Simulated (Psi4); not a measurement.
**CH2FNOSi (SMILES O=C=N[SiH2]F) at wB97M-V/cc-pVDZ**

What is the vertical ionisation energy of CH2FNOSi at wB97M-V/cc-pVDZ? 

The results are computed with Psi4 1.11.

### 1 The system as given

CH2FNOSi: 7 atoms, total charge 0, spin state singlet. SMILES: `O=C=N[SiH2]F`. The coordinates come from a PBE0-D4/def2-TZVP relaxation. This is one conformer, not always the lowest.

Bond lengths: O1–C2 1.162 Å, C2–N3 1.195 Å, N3–Si4 1.694 Å, Si4–F5 1.591 Å, Si4–H6 1.475 Å, Si4–H7 1.475 Å. Angles: O1–C2–N3 178.4°, C2–N3–Si4 166.0°, N3–Si4–F5 109.2°, N3–Si4–H6 109.0°, N3–Si4–H7 109.0°, F5–Si4–H6 108.2°, F5–Si4–H7 108.2°, H6–Si4–H7 113.2°.

### 2 The energy at wB97M-V/cc-pVDZ

Input file ch2fnosi.json:

```json
{
 "schema_name": "qcschema_input",
 "schema_version": 1,
 "molecule": {
  "schema_name": "qcschema_molecule",
  "schema_version": 2,
  "symbols": ["O", "C", "N", "Si", "F", "H", "H"],
  "geometry": [-1.08432485, -5.49532357, -1.04312882, -0.57995695, -3.4334434, -0.48395886, -0.0359048, -1.33452459, 0.14380816, 0.40081091, 1.82982181, 0.35696926, -0.79406292, 3.15773235, -2.0616912, -0.92653272, 2.77846432, 2.61689274, 3.13562256, 2.36896067, 0.38493721],
  "molecular_charge": 0,
  "molecular_multiplicity": 1,
  "fix_symmetry": "c1",
  "fix_com": true,
  "fix_orientation": true
 },
 "driver": "energy",
 "model": {
  "method": "wb97m-v",
  "basis": "cc-pVDZ"
 },
 "keywords": {
  "reference": "rks",
  "puream": true,
  "e_convergence": 1e-09,
  "d_convergence": 1e-08,
  "scf_type": "pk",
  "dft_radial_points": 99,
  "dft_spherical_points": 590
 }
}
```

On the command line:

```sh
psi4 --qcschema ch2fnosi.json -n 1 --memory 2200MB
```

stdout:

```text
[...]
  Running in c1 symmetry.
[...]
  Nuclear repulsion =  204.922898997471236
[...]
  Multiplicity = 1
[...]
  Nalpha       = 23
  Nbeta        = 23
[...]
    Number of basis functions: 84
[...]
   @RKS iter   1:  -558.48058948286507   -6.76375e-01   7.53073e-03 ADIIS/DIIS
[...]
   @RKS iter  12:  -558.62854095879572   -1.70530e-12   3.36335e-09 DIIS
[...]
    Orbital Energies [Eh]
    ---------------------
    Doubly Occupied:
       1A    -66.503660     2A    -24.917889     3A    -19.404464
       4A    -14.540484     5A    -10.519009     6A     -5.523690
       7A     -3.840094     8A     -3.837562     9A     -3.835273
      10A     -1.332343    11A     -1.250638    12A     -1.075127
      13A     -0.759375    14A     -0.636483    15A     -0.615665
      16A     -0.593583    17A     -0.591991    18A     -0.564536
      19A     -0.562539    20A     -0.512980    21A     -0.464739
      22A     -0.417680    23A     -0.399906
[...]
  @RKS Final Energy:  -558.62854095879572
   => Energetics <=
    Nuclear Repulsion Energy =            204.9228989974712363
    One-Electron Energy =               -1177.0922625139764932
    Two-Electron Energy =                 452.6709611014474604
    DFT Exchange-Correlation Energy =     -39.3192567564851743
    Empirical Dispersion Energy =           0.0000000000000000
    VV10 Nonlocal Energy =                  0.1891182127472446
    Total Energy =                       -558.6285409587957247
[...]
 Multipole Moments:
 ------------------------------------------------------------------------------------
     Multipole            Electronic (a.u.)      Nuclear  (a.u.)        Total (a.u.)
 ------------------------------------------------------------------------------------
 L = 1.  Multiply by 2.5417464519 to convert [e a0] to [Debye]
 Dipole X            :         12.0147276          -11.7317978            0.2829298
 Dipole Y            :         15.0621276          -14.7203996            0.3417280
 Dipole Z            :         21.2514137          -20.7979478            0.4534659
 Magnitude           :                                                    0.6343963
[...]
```

The result, in JSON:

```text
{
 "driver": "energy",
 "model": {
  "method": "wb97m-v",
  "basis": "cc-pVDZ"
 },
 "success": true,
 "return_result": -558.6285409587957,
 "properties": {
  "calcinfo_nbasis": 84,
  "calcinfo_nmo": 84,
  "calcinfo_nalpha": 23,
  "calcinfo_nbeta": 23,
  "calcinfo_natom": 7,
  "nuclear_repulsion_energy": 204.92289899747124,
  "return_energy": -558.6285409587957,
  "scf_one_electron_energy": -1177.0922625139765,
  "scf_two_electron_energy": 452.67096110144746,
  "scf_vv10_energy": 0.18911821274724464,
  "scf_xc_energy": -39.319256756485174,
  "scf_dipole_moment": [0.28292975900725637, 0.3417280006234833, 0.4534659164597521],
  "scf_total_energy": -558.6285409587957,
  "scf_iterations": 12
 }
}
```

Wall time 80 s (1 thread of Intel Xeon 6975P-C (Granite Rapids), shared host); peak memory 1.4 GiB.

### 3 The doublet cation

Input file job.dat:

```
memory 2.2 GB

molecule {
  1 2
  O     -0.573800    -2.908000    -0.552000
  C     -0.306900    -1.816900    -0.256100
  N     -0.019000    -0.706200     0.076100
  Si     0.212100     0.968300     0.188900
  F     -0.420200     1.671000    -1.091000
  H     -0.490300     1.470300     1.384800
  H      1.659300     1.253600     0.203700
  units angstrom
  symmetry c1
}

set globals {
  basis                cc-pVDZ
  reference            uks
  puream               true
  e_convergence        1e-09
  d_convergence        1e-08
  scf_type             pk
  dft_radial_points    99
  dft_spherical_points 590
  maxiter              100
}

energy('wb97m-v')
```

On the command line:

```sh
psi4 job.dat job.out -n 1
```

job.out:

```text
[...]
  Running in c1 symmetry.
[...]
  Nuclear repulsion =  204.922898825379804
[...]
  Multiplicity = 2
[...]
  Nalpha       = 23
  Nbeta        = 22
[...]
    Number of basis functions: 84
[...]
   @UKS iter   1:  -558.07389197092994   -2.69677e-01   6.70751e-03 ADIIS/DIIS
[...]
   @UKS iter  21:  -558.21798301513468   -5.10454e-11   8.12786e-09 DIIS
[...]
   @S^2 Observed:                7.678309449E-01
[...]
    Orbital Energies [Eh]
    ---------------------
    Alpha Occupied:
       1A    -66.732423     2A    -25.118029     3A    -19.712639
       4A    -14.862793     5A    -10.794305     6A     -5.754499
       7A     -4.070566     8A     -4.068161     9A     -4.066165
      10A     -1.538622    11A     -1.529851    12A     -1.382361
      13A     -1.032213    14A     -0.901447    15A     -0.880124
      16A     -0.864944    17A     -0.844465    18A     -0.777115
      19A     -0.775989    20A     -0.730179    21A     -0.728070
      22A     -0.701040    23A     -0.665536
    Alpha Virtual:
      24A     -0.154660    25A     -0.145932    26A     -0.097025
[...]
  @UKS Final Energy:  -558.21798301513468
   => Energetics <=
    Nuclear Repulsion Energy =            204.9228988253798036
    One-Electron Energy =               -1165.6488435153819410
    Two-Electron Energy =                 441.4295912984231336
    DFT Exchange-Correlation Energy =     -39.1078818633023673
    Empirical Dispersion Energy =           0.0000000000000000
    VV10 Nonlocal Energy =                  0.1862522397467075
    Total Energy =                       -558.2179830151346778
[...]
 Multipole Moments:
 ------------------------------------------------------------------------------------
     Multipole            Electronic (a.u.)      Nuclear  (a.u.)        Total (a.u.)
 ------------------------------------------------------------------------------------
 L = 1.  Multiply by 2.5417464519 to convert [e a0] to [Debye]
 Dipole X            :         -1.1065028            1.6411834            0.5346806
 Dipole Y            :         -1.5003064            1.1609442           -0.3393623
 Dipole Z            :         -1.7449512            2.7787097            1.0337585
 Magnitude           :                                                    1.2123146
[...]
```

It took 2.4 min on 1 thread of Intel Xeon 6975P-C (Granite Rapids), shared host; peak memory 1.4 GiB.

### 4 What came out

At wB97M-V/cc-pVDZ:

```
                                          quantity          value
                    singlet CH2FNOSi: total energy  -558.62854 Eh
                   singlet CH2FNOSi: dipole moment         1.61 D
                     singlet CH2FNOSi: HOMO energy      -10.88 eV
                     singlet CH2FNOSi: LUMO energy        2.11 eV
                   singlet CH2FNOSi: HOMO–LUMO gap       12.99 eV
                      doublet cation: total energy  -558.21798 Eh
doublet cation: HOMO energy (highest over α and β)      -17.93 eV
 doublet cation: LUMO energy (lowest over α and β)      -11.44 eV
                              doublet cation: ⟨S²⟩          0.768
vertical ionisation energy (to the doublet cation)      11.172 eV
```

What this shows: The vertical ionisation energy comes to 11.17 eV (1078 kJ/mol). The negative HOMO energy of the first species, 10.88 eV, lies 0.29 eV below that difference.
